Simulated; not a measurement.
# CH8N2Si: the cost of one run

Method: PBE0-D4, def2-SVP first, then def2-TZVP; program: unnamed code, Gaussian basis.

114 further runs of the same task are left out: 114 set aside as unsound or not needed.

## Step 1: The starting structure

The guess: 12 atoms, charge 0, spin multiplicity 1.

Atoms are counted from 1 here; the program's logs count them from 0.

Bond lengths: Si1–N2 1.869 Å, Si1–N3 1.661 Å, Si1–H5 1.471 Å, Si1–C6 1.901 Å, N2–H4 1.267 Å, N2–H7 1.010 Å, N2–H8 1.009 Å, N3–H9 1.007 Å, C6–H10 1.087 Å, C6–H11 1.086 Å, C6–H12 1.086 Å. Angles: N2–Si1–N3 81.0°, N2–Si1–H5 105.2°, N2–Si1–C6 107.6°, N3–Si1–H5 125.2°, N3–Si1–C6 122.9°, H5–Si1–C6 107.3°, Si1–N2–H4 75.9°, Si1–N2–H7 118.2°, Si1–N2–H8 118.0°, H4–N2–H7 117.0°, H4–N2–H8 116.4°, H7–N2–H8 108.6°, Si1–N3–H9 130.9°, Si1–C6–H10 112.8°, Si1–C6–H11 111.1°, Si1–C6–H12 110.3°, H10–C6–H11 107.9°, H10–C6–H12 107.3° and more.

As a file:

```
Si   -0.3423    0.4958    0.2239
N     1.3420    0.4779   -0.5862
N    -0.8001    0.8334   -1.3370
H     0.5464    0.7502   -1.5339
H    -0.2389    1.4835    1.3085
C    -0.6091   -1.2036    1.0323
H     1.8359   -0.4015   -0.6395
H     1.9986    1.2001   -0.3290
H    -1.7046    1.0386   -1.7299
H     0.0754   -1.3904    1.8559
H    -0.4852   -2.0040    0.3082
H    -1.6181   -1.2799    1.4267
```

Distances that are to change: N2–H4 1.27 Å, Si1–N2 1.87 Å, N3–H4 1.36 Å.

## Step 2: Relaxing the guess with the reacting distances held

Contents of hold/in.yaml:

```yaml
crystal:
  periodic: [false, false, false]
  atoms:
    - {symbol: Si, position_ang: [-0.342300, 0.495800, 0.223900]}
    - {symbol: N, position_ang: [1.342000, 0.477900, -0.586200]}
    - {symbol: N, position_ang: [-0.800100, 0.833400, -1.337000]}
    - {symbol: H, position_ang: [0.546400, 0.750200, -1.533900]}
    - {symbol: H, position_ang: [-0.238900, 1.483500, 1.308500]}
    - {symbol: C, position_ang: [-0.609100, -1.203600, 1.032300]}
    - {symbol: H, position_ang: [1.835900, -0.401500, -0.639500]}
    - {symbol: H, position_ang: [1.998600, 1.200100, -0.329000]}
    - {symbol: H, position_ang: [-1.704600, 1.038600, -1.729900]}
    - {symbol: H, position_ang: [0.075400, -1.390400, 1.855900]}
    - {symbol: H, position_ang: [-0.485200, -2.004000, 0.308200]}
    - {symbol: H, position_ang: [-1.618100, -1.279900, 1.426700]}
basis:
  gaussian: {orbitals: def2-SVP}
hamiltonian: {xc: pbe0, dispersion: d4}
relax: {f_tol: 0.04, max_steps: 150, escape_saddle: false, constraints: [{distance: [1, 3]}, {distance: [0, 1]}, {distance: [2, 3]}]}
```

Started as:

```console
dft run in.yaml --threads 4 --pin off --events-out ev --progress --plain --max-ram 9574MiB
```

**Question.** How long does this run take on 4 threads of Intel Xeon 6975P-C, shared host?

About 6.5 s.
